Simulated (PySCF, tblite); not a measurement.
# GeAsH3: diradical character, part 3 of 4

tblite 0.8.0 and PySCF 2.14.0. Atoms count from 0. Earlier steps stand in the parts before.

## (14) Diradical character: CASSCF and SC-NEVPT2/def2-TZVP (4,4), geometry of multiplicity 1

The job: settings as JSON, then the geometry in Å.

```
{"job": {"kind": "cas", "basis": "def2-TZVP", "active": "natural", "max": 4, "thr": 0.006, "orbitals": "average"}, "charge": 0, "high_spin_multiplicity": 3}
As     2.254596    -0.053871    -0.043106
Ge    -0.158313     0.005515    -0.004161
H     -0.662772     1.451043    -0.195226
H     -0.684619    -0.526089     1.344927
H     -0.731650    -0.870794    -1.136803
```

With the program's defaults for keys left out, this is: CASSCF and SC-NEVPT2/def2-TZVP spin states, gas phase.

The log of the run:

```text
start orbitals: natural orbitals of the high-spin HF determinant (converged)
active space: 4 electrons in 4 orbitals, 32 closed; orbitals optimised for multiplicities 3 1
macro   0  E = -4311.2866413891  dE =  0.000e+00  |g| = 7.284e-02
macro   1  E = -4311.2877466507  dE = -1.105e-03  |g| = 1.651e-02
macro   2  E = -4311.2879710361  dE = -2.244e-04  |g| = 8.791e-03
macro   3  E = -4311.2883073614  dE = -3.363e-04  |g| = 2.429e-02
macro   4  E = -4311.2892916285  dE = -9.843e-04  |g| = 6.424e-02
macro   5  E = -4311.2891957354  step rejected
macro   6  E = -4311.2895345584  dE = -2.429e-04  |g| = 7.281e-02
macro   7  E = -4311.2912108072  dE = -1.676e-03  |g| = 1.976e-02
macro   8  E = -4311.2918915100  dE = -6.807e-04  |g| = 1.897e-02
macro   9  E = -4311.2921619182  dE = -2.704e-04  |g| = 1.843e-02
macro  10  E = -4311.2924277341  dE = -2.658e-04  |g| = 1.011e-02
macro  11  E = -4311.2925239306  dE = -9.620e-05  |g| = 9.217e-03
macro  12  E = -4311.2925979728  dE = -7.404e-05  |g| = 8.487e-03
macro  13  E = -4311.2926345776  dE = -3.660e-05  |g| = 6.116e-03
macro  14  E = -4311.2926862439  dE = -5.167e-05  |g| = 5.121e-03
macro  15  E = -4311.2929144473  dE = -2.282e-04  |g| = 5.528e-02
macro  16  E = -4311.2933584031  dE = -4.440e-04  |g| = 2.044e-02
macro  17  E = -4311.2934161744  dE = -5.777e-05  |g| = 1.316e-02
macro  18  E = -4311.2934328065  dE = -1.663e-05  |g| = 4.985e-03
macro  19  E = -4311.2934505131  dE = -1.771e-05  |g| = 6.979e-03
macro  20  E = -4311.2934648479  dE = -1.433e-05  |g| = 4.826e-03
macro  21  E = -4311.2934678242  dE = -2.976e-06  |g| = 1.935e-03
macro  22  E = -4311.2934690414  dE = -1.217e-06  |g| = 1.041e-03
macro  23  E = -4311.2934692570  dE = -2.156e-07  |g| = 7.430e-04
macro  24  E = -4311.2934693639  dE = -1.069e-07  |g| = 2.825e-04
macro  25  E = -4311.2934693823  dE = -1.836e-08  |g| = 1.484e-04
CASSCF converged, mean energy = -4311.2934693823
2S+1 = 3  root 0  E(CAS) = -4311.31399514  E(NEVPT2) = -4311.77872646  occupations 1.973 1.000 1.000 0.027
2S+1 = 3  root 1  E(CAS) = -4311.15940408  E(NEVPT2) = -4311.66263000  occupations 1.985 1.005 1.000 0.010
2S+1 = 1  root 0  E(CAS) = -4311.27294363  E(NEVPT2) = -4311.74603613  occupations 1.977 1.001 0.999 0.023
2S+1 = 1  root 1  E(CAS) = -4311.26686958  E(NEVPT2) = -4311.74406700  occupations 1.977 1.001 0.999 0.023
2S+1 = 1  root 2  E(CAS) = -4311.22904252  E(NEVPT2) = -4311.70439140  occupations 1.971 1.004 1.002 0.023
D(spin-spin) = 0.2352 cm-1, E/D = 0.000
D(spin-orbit) = 89.5653 cm-1, D(total) = 89.8005 cm-1, E/D = 0.041
```

Run time: 6.6 s. Hardware: 1 thread of Arm Neoverse V1, shared host; peak memory 0.46 GiB.

In short:

| quantity | value |
| --- | --- |
| J (CASSCF) | 4505 cm⁻¹ |
| J (NEVPT2) | 3587 cm⁻¹ |
| low less high spin (NEVPT2) | 20.5 kcal/mol |
| diradical index y0 | 1.00 |
| zero-field D | 89.800 cm⁻¹ |

## (15) Diradical character: HF/def2-TZVP, geometry of multiplicity 1

The job: settings as JSON, then the geometry in Å.

```
{"job": {"kind": "bs", "xc": "HF", "basis": "def2-TZVP", "rks": true, "grid": 1}, "charge": 0, "high_spin_multiplicity": 3}
As     2.254596    -0.053871    -0.043106
Ge    -0.158313     0.005515    -0.004161
H     -0.662772     1.451043    -0.195226
H     -0.684619    -0.526089     1.344927
H     -0.731650    -0.870794    -1.136803
```

Level: HF/def2-TZVP high-spin, broken-symmetry and restricted single points, gas phase.

The log of the run:

```text
high-spin state, multiplicity 3
final grid: 42232 points
cycle   1  E = -4311.2629626738  dE = -1.622e+00  |g| = 2.791e-01  |ddm| = 1.371e+00
cycle   2  E = -4311.3002457834  dE = -3.728e-02  |g| = 1.865e-01  |ddm| = 2.960e-01
cycle   3  E = -4311.3075387091  dE = -7.293e-03  |g| = 3.487e-02  |ddm| = 9.693e-02
cycle   4  E = -4311.3094338440  dE = -1.895e-03  |g| = 1.151e-02  |ddm| = 8.012e-02
cycle   5  E = -4311.3095618692  dE = -1.280e-04  |g| = 4.405e-03  |ddm| = 1.833e-02
cycle   6  E = -4311.3095902790  dE = -2.841e-05  |g| = 1.745e-03  |ddm| = 1.072e-02
cycle   7  E = -4311.3095951958  dE = -4.917e-06  |g| = 7.435e-04  |ddm| = 4.338e-03
cycle   8  E = -4311.3095962185  dE = -1.023e-06  |g| = 3.285e-04  |ddm| = 1.874e-03
cycle   9  E = -4311.3095965255  dE = -3.070e-07  |g| = 1.219e-04  |ddm| = 1.210e-03
cycle  10  E = -4311.3095965719  dE = -4.646e-08  |g| = 3.909e-05  |ddm| = 5.181e-04
cycle  11  E = -4311.3095965762  dE = -4.249e-09  |g| = 9.205e-06  |ddm| = 1.797e-04
converged SCF energy = -4311.3095965762

broken-symmetry state, M_S = 0, start: spins of the second site flipped
final grid: 22168 points
cycle   1  E = -4311.2920888495  dE = -1.031e-02  |g| = 3.739e-02  |ddm| = 9.588e-02
cycle   2  E = -4311.2935051808  dE = -1.416e-03  |g| = 1.466e-02  |ddm| = 3.460e-02
cycle   3  E = -4311.2937724204  dE = -2.672e-04  |g| = 3.379e-03  |ddm| = 2.290e-02
cycle   4  E = -4311.2937774630  dE = -5.043e-06  |g| = 1.082e-03  |ddm| = 2.525e-03
cycle   5  E = -4311.2937800320  dE = -2.569e-06  |g| = 4.046e-04  |ddm| = 2.866e-03
cycle   6  E = -4311.2937803883  dE = -3.563e-07  |g| = 2.097e-04  |ddm| = 9.849e-04
cycle   7  E = -4311.2937804777  dE = -8.941e-08  |g| = 9.409e-05  |ddm| = 5.606e-04
cycle   8  E = -4311.2937805006  dE = -2.297e-08  |g| = 4.120e-05  |ddm| = 3.310e-04
cycle   9  E = -4311.2937805060  dE = -5.381e-09  |g| = 1.403e-05  |ddm| = 1.744e-04
converged SCF energy = -4311.2937805060

<S^2> high spin = 2.0185, broken symmetry = 1.0279
E(HS) - E(BS) = -3471.23 cm-1
J_noodleman = 3471.23 cm-1
J_unprojected = 1735.61 cm-1
J_yamaguchi = 3504.25 cm-1

restricted closed-shell singlet
final grid: 22168 points
cycle   1  E = -4311.2419439941  dE = -3.951e-03  |g| = 1.983e-02  |ddm| = 1.601e-01
cycle   2  E = -4311.2421820202  dE = -2.380e-04  |g| = 7.510e-03  |ddm| = 4.063e-02
cycle   3  E = -4311.2422135036  dE = -3.148e-05  |g| = 3.978e-03  |ddm| = 1.454e-02
cycle   4  E = -4311.2422192986  dE = -5.795e-06  |g| = 8.020e-04  |ddm| = 6.481e-03
cycle   5  E = -4311.2422200617  dE = -7.631e-07  |g| = 3.034e-04  |ddm| = 2.568e-03
cycle   6  E = -4311.2422201242  dE = -6.252e-08  |g| = 1.147e-04  |ddm| = 6.350e-04
cycle   7  E = -4311.2422201358  dE = -1.159e-08  |g| = 3.220e-05  |ddm| = 3.085e-04
cycle   8  E = -4311.2422201368  dE = -1.043e-09  |g| = 8.892e-06  |ddm| = 8.977e-05
converged SCF energy = -4311.2422201368
```

Wall time 3.2 s (1 thread of Arm Neoverse V1, shared host); peak memory 0.46 GiB.

In short:

| quantity | value |
| --- | --- |
| J (Yamaguchi) | 3504 cm⁻¹ |
| low less high spin, projected | 20.2 kcal/mol |
| closed shell less high spin (no spin gap: the broken-symmetry state lies far lower) | 42.3 kcal/mol |

## (16) Diradical character: TPSS/def2-TZVP, geometry of multiplicity 1

The job: settings as JSON, then the geometry in Å.

```
{"job": {"kind": "bs", "xc": "TPSS", "basis": "def2-TZVP", "rks": true, "grid": 2}, "charge": 0, "high_spin_multiplicity": 3}
As     2.254596    -0.053871    -0.043106
Ge    -0.158313     0.005515    -0.004161
H     -0.662772     1.451043    -0.195226
H     -0.684619    -0.526089     1.344927
H     -0.731650    -0.870794    -1.136803
```

Method: TPSS/def2-TZVP high-spin, broken-symmetry and restricted single points, gas phase.

The log of the run:

```text
high-spin state, multiplicity 3
final grid: 42232 points
cycle   1  E = -4314.5591101933  dE = -2.798e-02  |g| = 2.890e-01  |ddm| = 3.366e-01
cycle   2  E = -4314.5557517621  dE =  3.358e-03  |g| = 3.293e-01  |ddm| = 2.241e-01
cycle   3  E = -4314.5693414659  dE = -1.359e-02  |g| = 1.851e-02  |ddm| = 1.215e-01
cycle   4  E = -4314.5694605212  dE = -1.191e-04  |g| = 3.470e-03  |ddm| = 1.821e-02
cycle   5  E = -4314.5694641797  dE = -3.659e-06  |g| = 1.229e-03  |ddm| = 4.335e-03
cycle   6  E = -4314.5694651801  dE = -1.000e-06  |g| = 4.845e-04  |ddm| = 2.386e-03
cycle   7  E = -4314.5694653541  dE = -1.740e-07  |g| = 5.923e-05  |ddm| = 5.732e-04
cycle   8  E = -4314.5694653564  dE = -2.277e-09  |g| = 3.459e-05  |ddm| = 1.213e-04
converged SCF energy = -4314.5694653564

broken-symmetry state, M_S = 0, start: spins of the second site flipped
final grid: 42232 points
cycle   1  E = -4314.5575044812  dE = -3.622e-03  |g| = 9.711e-03  |ddm| = 8.332e-02
cycle   2  E = -4314.5575827526  dE = -7.827e-05  |g| = 5.948e-03  |ddm| = 1.661e-02
cycle   3  E = -4314.5575893968  dE = -6.644e-06  |g| = 4.136e-03  |ddm| = 8.155e-03
cycle   4  E = -4314.5575951746  dE = -5.778e-06  |g| = 1.204e-03  |ddm| = 4.214e-03
cycle   5  E = -4314.5575956215  dE = -4.469e-07  |g| = 1.727e-04  |ddm| = 8.675e-04
cycle   6  E = -4314.5575956333  dE = -1.179e-08  |g| = 5.627e-05  |ddm| = 2.123e-04
cycle   7  E = -4314.5575956361  dE = -2.819e-09  |g| = 2.919e-05  |ddm| = 1.146e-04
converged SCF energy = -4314.5575956361

<S^2> high spin = 2.0058, broken symmetry = 1.0074
E(HS) - E(BS) = -2605.10 cm-1
J_noodleman = 2605.10 cm-1
J_unprojected = 1302.55 cm-1
J_yamaguchi = 2609.31 cm-1

restricted closed-shell singlet
final grid: 42232 points
cycle   1  E = -4314.5122890208  dE =  4.835e-03  |g| = 1.701e-01  |ddm| = 1.887e+00
cycle   2  E = -4314.5103614463  dE =  1.928e-03  |g| = 1.847e-01  |ddm| = 1.882e+00
cycle   3  E = -4314.5193743264  dE = -9.013e-03  |g| = 8.024e-02  |ddm| = 1.458e-01
cycle   4  E = -4314.5160922010  dE =  3.282e-03  |g| = 1.303e-01  |ddm| = 1.864e+00
cycle   5  E = -4314.5170723835  dE = -9.802e-04  |g| = 1.169e-01  |ddm| = 5.992e-02
cycle   6  E = -4314.5188318328  dE = -1.759e-03  |g| = 8.939e-02  |ddm| = 2.472e-01
cycle   7  E = -4314.5189757480  dE = -1.439e-04  |g| = 8.696e-02  |ddm| = 1.819e+00
cycle   8  E = -4314.5191190602  dE = -1.433e-04  |g| = 8.442e-02  |ddm| = 5.783e-01
cycle   9  E = -4314.5188110311  dE =  3.080e-04  |g| = 8.959e-02  |ddm| = 1.859e+00
cycle  10  E = -4314.5184850992  dE =  3.259e-04  |g| = 9.584e-02  |ddm| = 1.978e-01
cycle  11  E = -4314.5163856279  dE =  2.099e-03  |g| = 1.251e-01  |ddm| = 1.858e+00
cycle  12  E = -4314.5172119519  dE = -8.263e-04  |g| = 1.140e-01  |ddm| = 2.579e-02
cycle  13  E = -4314.5153531733  dE =  1.859e-03  |g| = 1.366e-01  |ddm| = 1.867e+00
cycle  14  E = -4314.5070161257  dE =  8.337e-03  |g| = 2.121e-01  |ddm| = 1.011e-01
cycle  15  E = -4314.5186381034  dE = -1.162e-02  |g| = 9.208e-02  |ddm| = 1.594e-01
cycle  16  E = -4314.5164738253  dE =  2.164e-03  |g| = 1.243e-01  |ddm| = 1.866e+00
cycle  17  E = -4314.5150369008  dE =  1.437e-03  |g| = 1.414e-01  |ddm| = 2.220e-02
cycle  18  E = -4314.5159259266  dE = -8.890e-04  |g| = 1.309e-01  |ddm| = 6.521e-02
cycle  19  E = -4314.5172821433  dE = -1.356e-03  |g| = 1.137e-01  |ddm| = 2.695e-02
cycle  20  E = -4314.5184361876  dE = -1.154e-03  |g| = 9.560e-02  |ddm| = 1.865e+00
cycle  21  E = -4314.5182788298  dE =  1.574e-04  |g| = 9.878e-02  |ddm| = 1.863e+00
cycle  22  E = -4314.5171383788  dE =  1.140e-03  |g| = 1.150e-01  |ddm| = 1.864e+00
cycle  23  E = -4314.5107969539  dE =  6.341e-03  |g| = 1.824e-01  |ddm| = 8.897e-02
cycle  24  E = -4314.5163389915  dE = -5.542e-03  |g| = 1.260e-01  |ddm| = 1.878e+00
cycle  25  E = -4314.5156487137  dE =  6.903e-04  |g| = 1.345e-01  |ddm| = 1.231e-02
cycle  26  E = -4314.5159142288  dE = -2.655e-04  |g| = 1.313e-01  |ddm| = 4.895e-03
cycle  27  E = -4314.5153069278  dE =  6.073e-04  |g| = 1.386e-01  |ddm| = 9.728e-03
cycle  28  E = -4314.5151375847  dE =  1.693e-04  |g| = 1.404e-01  |ddm| = 5.317e-03
cycle  29  E = -4314.5160526320  dE = -9.150e-04  |g| = 1.297e-01  |ddm| = 8.100e-02
cycle  30  E = -4314.5159181323  dE =  1.345e-04  |g| = 1.313e-01  |ddm| = 4.348e-02
cycle  31  E = -4314.5137542963  dE =  2.164e-03  |g| = 1.540e-01  |ddm| = 1.874e+00
cycle  32  E = -4314.5143125382  dE = -5.582e-04  |g| = 1.484e-01  |ddm| = 8.975e-03
cycle  33  E = -4314.5138491787  dE =  4.634e-04  |g| = 1.536e-01  |ddm| = 1.445e-02
cycle  34  E = -4314.5161327923  dE = -2.284e-03  |g| = 1.285e-01  |ddm| = 3.637e-02
cycle  35  E = -4314.5186760717  dE = -2.543e-03  |g| = 9.151e-02  |ddm| = 1.862e+00
SCF not converged, last energy = -4314.5186760717
restart with level shift 0.3
final grid: 42232 points
cycle   1  E = -4314.5208780482  dE = -3.754e-03  |g| = 1.963e-02  |ddm| = 1.381e-01
cycle   2  E = -4314.5212129045  dE = -3.349e-04  |g| = 1.095e-02  |ddm| = 4.437e-02
cycle   3  E = -4314.5213125620  dE = -9.966e-05  |g| = 7.473e-03  |ddm| = 2.238e-02
cycle   4  E = -4314.5213499304  dE = -3.737e-05  |g| = 3.120e-03  |ddm| = 1.291e-02
cycle   5  E = -4314.5213651833  dE = -1.525e-05  |g| = 2.009e-03  |ddm| = 7.671e-03
cycle   6  E = -4314.5213715196  dE = -6.336e-06  |g| = 1.292e-03  |ddm| = 4.828e-03
cycle   7  E = -4314.5213741534  dE = -2.634e-06  |g| = 9.317e-04  |ddm| = 3.139e-03
cycle   8  E = -4314.5213753357  dE = -1.182e-06  |g| = 6.238e-04  |ddm| = 1.945e-03
cycle   9  E = -4314.5213759000  dE = -5.643e-07  |g| = 4.209e-04  |ddm| = 1.205e-03
cycle  10  E = -4314.5213761501  dE = -2.502e-07  |g| = 3.106e-04  |ddm| = 7.905e-04
cycle  11  E = -4314.5213762735  dE = -1.234e-07  |g| = 2.210e-04  |ddm| = 5.109e-04
cycle  12  E = -4314.5213763326  dE = -5.903e-08  |g| = 1.629e-04  |ddm| = 3.407e-04
cycle  13  E = -4314.5213763627  dE = -3.012e-08  |g| = 1.190e-04  |ddm| = 2.336e-04
cycle  14  E = -4314.5213763785  dE = -1.577e-08  |g| = 8.653e-05  |ddm| = 1.634e-04
cycle  15  E = -4314.5213763866  dE = -8.141e-09  |g| = 6.626e-05  |ddm| = 1.177e-04
level shift removed, Fock matrix diagonalised once more
converged SCF energy = -4314.5213763866
```

Wall time 49 s (1 thread of Arm Neoverse V1, shared host); peak memory 0.46 GiB.

From this job:

| quantity | value |
| --- | --- |
| J (Yamaguchi) | 2609 cm⁻¹ |
| low less high spin, projected | 15.0 kcal/mol |
| closed shell less high spin (no spin gap: the broken-symmetry state lies far lower) | 30.2 kcal/mol |

## (17) Diradical character: M06-2X/def2-TZVP, geometry of multiplicity 1

The job: settings as JSON, then the geometry in Å.

```
{"job": {"kind": "bs", "xc": "M06-2X", "basis": "def2-TZVP", "rks": true, "grid": 2}, "charge": 0, "high_spin_multiplicity": 3}
As     2.254596    -0.053871    -0.043106
Ge    -0.158313     0.005515    -0.004161
H     -0.662772     1.451043    -0.195226
H     -0.684619    -0.526089     1.344927
H     -0.731650    -0.870794    -1.136803
```

Level: M06-2X/def2-TZVP high-spin, broken-symmetry and restricted single points, gas phase.

The log of the run:

```text
high-spin state, multiplicity 3
final grid: 42232 points
cycle   1  E = -4314.6522012258  dE = -1.119e-02  |g| = 5.691e-02  |ddm| = 2.131e-01
cycle   2  E = -4314.6526516275  dE = -4.504e-04  |g| = 4.486e-02  |ddm| = 5.629e-02
cycle   3  E = -4314.6529146114  dE = -2.630e-04  |g| = 4.296e-03  |ddm| = 1.785e-02
cycle   4  E = -4314.6529278338  dE = -1.322e-05  |g| = 2.041e-03  |ddm| = 8.332e-03
cycle   5  E = -4314.6529293935  dE = -1.560e-06  |g| = 4.444e-04  |ddm| = 1.813e-03
cycle   6  E = -4314.6529296066  dE = -2.132e-07  |g| = 1.930e-04  |ddm| = 8.752e-04
cycle   7  E = -4314.6529296556  dE = -4.895e-08  |g| = 7.583e-05  |ddm| = 3.427e-04
cycle   8  E = -4314.6529296715  dE = -1.594e-08  |g| = 2.150e-05  |ddm| = 2.770e-04
cycle   9  E = -4314.6529296725  dE = -9.350e-10  |g| = 7.464e-06  |ddm| = 7.184e-05
converged SCF energy = -4314.6529296725

broken-symmetry state, M_S = 0, start: spins of the second site flipped
final grid: 42232 points
cycle   1  E = -4314.6380937791  dE = -3.843e-03  |g| = 1.559e-02  |ddm| = 9.890e-02
cycle   2  E = -4314.6383247968  dE = -2.310e-04  |g| = 4.564e-03  |ddm| = 2.054e-02
cycle   3  E = -4314.6383451508  dE = -2.035e-05  |g| = 1.889e-03  |ddm| = 7.908e-03
cycle   4  E = -4314.6383473292  dE = -2.178e-06  |g| = 7.530e-04  |ddm| = 2.717e-03
cycle   5  E = -4314.6383475171  dE = -1.879e-07  |g| = 1.988e-04  |ddm| = 5.323e-04
cycle   6  E = -4314.6383475857  dE = -6.859e-08  |g| = 6.006e-05  |ddm| = 4.930e-04
cycle   7  E = -4314.6383475950  dE = -9.268e-09  |g| = 2.343e-05  |ddm| = 1.823e-04
converged SCF energy = -4314.6383475950

<S^2> high spin = 2.0084, broken symmetry = 1.0088
E(HS) - E(BS) = -3200.40 cm-1
J_noodleman = 3200.40 cm-1
J_unprojected = 1600.20 cm-1
J_yamaguchi = 3201.80 cm-1

restricted closed-shell singlet
final grid: 42232 points
cycle   1  E = -4314.6035739651  dE = -4.150e-03  |g| = 1.303e-02  |ddm| = 2.408e-01
cycle   2  E = -4314.6036685651  dE = -9.460e-05  |g| = 7.830e-03  |ddm| = 3.656e-02
cycle   3  E = -4314.6036855713  dE = -1.701e-05  |g| = 3.453e-03  |ddm| = 1.184e-02
cycle   4  E = -4314.6036879228  dE = -2.352e-06  |g| = 7.561e-04  |ddm| = 3.660e-03
cycle   5  E = -4314.6036882257  dE = -3.029e-07  |g| = 2.632e-04  |ddm| = 1.420e-03
cycle   6  E = -4314.6036882431  dE = -1.736e-08  |g| = 7.343e-05  |ddm| = 3.512e-04
cycle   7  E = -4314.6036882460  dE = -2.951e-09  |g| = 2.002e-05  |ddm| = 1.611e-04
converged SCF energy = -4314.6036882460
```

It took 18 s on 1 thread of Arm Neoverse V1, shared host; peak memory 0.46 GiB.

Key values:

| quantity | value |
| --- | --- |
| J (Yamaguchi) | 3202 cm⁻¹ |
| low less high spin, projected | 18.4 kcal/mol |
| closed shell less high spin (no spin gap: the broken-symmetry state lies far lower) | 30.9 kcal/mol |

## (18) Diradical character: CASSCF and SC-NEVPT2/def2-TZVP (2,2), geometry of multiplicity 1

The job: settings as JSON, then the geometry in Å.

```
{"job": {"kind": "cas", "basis": "def2-TZVP", "active": "natural", "max": 8, "xc": "LDA", "fc": false}, "charge": 0, "high_spin_multiplicity": 3}
As     2.254596    -0.053871    -0.043106
Ge    -0.158313     0.005515    -0.004161
H     -0.662772     1.451043    -0.195226
H     -0.684619    -0.526089     1.344927
H     -0.731650    -0.870794    -1.136803
```

Method: CASSCF and SC-NEVPT2/def2-TZVP spin states, gas phase.

The log of the run:

```text
start orbitals: natural orbitals of the high-spin LDA determinant (converged)
active space: 2 electrons in 2 orbitals, 33 closed; orbitals optimised for multiplicities 3 1
macro   0  E = -4311.2194367374  dE =  0.000e+00  |g| = 2.167e+00
macro   1  E = -4311.2763596151  dE = -5.692e-02  |g| = 5.295e-01
macro   2  E = -4311.2822779657  dE = -5.918e-03  |g| = 2.555e-01
macro   3  E = -4311.2829873040  dE = -7.093e-04  |g| = 2.865e-02
macro   4  E = -4311.2830221018  dE = -3.480e-05  |g| = 1.507e-02
macro   5  E = -4311.2830269324  dE = -4.831e-06  |g| = 4.185e-03
macro   6  E = -4311.2830273249  dE = -3.925e-07  |g| = 6.196e-04
macro   7  E = -4311.2830273728  dE = -4.782e-08  |g| = 3.414e-04
macro   8  E = -4311.2830273819  dE = -9.142e-09  |g| = 8.781e-05
CASSCF converged, mean energy = -4311.2830273819
2S+1 = 3  root 0  E(CAS) = -4311.30284929  E(NEVPT2) = -4312.03596701  occupations 1.000 1.000
2S+1 = 1  root 0  E(CAS) = -4311.26320547  E(NEVPT2) = -4312.00261110  occupations 1.001 0.999
2S+1 = 1  root 1  E(CAS) = -4311.25713338  E(NEVPT2) = -4312.00063120  occupations 1.001 0.999
2S+1 = 1  root 2  E(CAS) = -4311.21748954  E(NEVPT2) = -4311.95984365  occupations 1.001 0.999
D(spin-spin) = 0.2333 cm-1, E/D = 0.000
D(spin-orbit) = 84.4001 cm-1, D(total) = 84.6334 cm-1, E/D = 0.000
```

Run time: 12 s. Hardware: 1 thread of Arm Neoverse V1, shared host; peak memory 0.46 GiB.

Key values:

| quantity | value |
| --- | --- |
| J (CASSCF) | 4350 cm⁻¹ |
| J (NEVPT2) | 3660 cm⁻¹ |
| low less high spin (NEVPT2) | 20.9 kcal/mol |
| diradical index y0 | 1.00 |
| zero-field D | 84.633 cm⁻¹ |

(Part 3 of 4 ends here.)
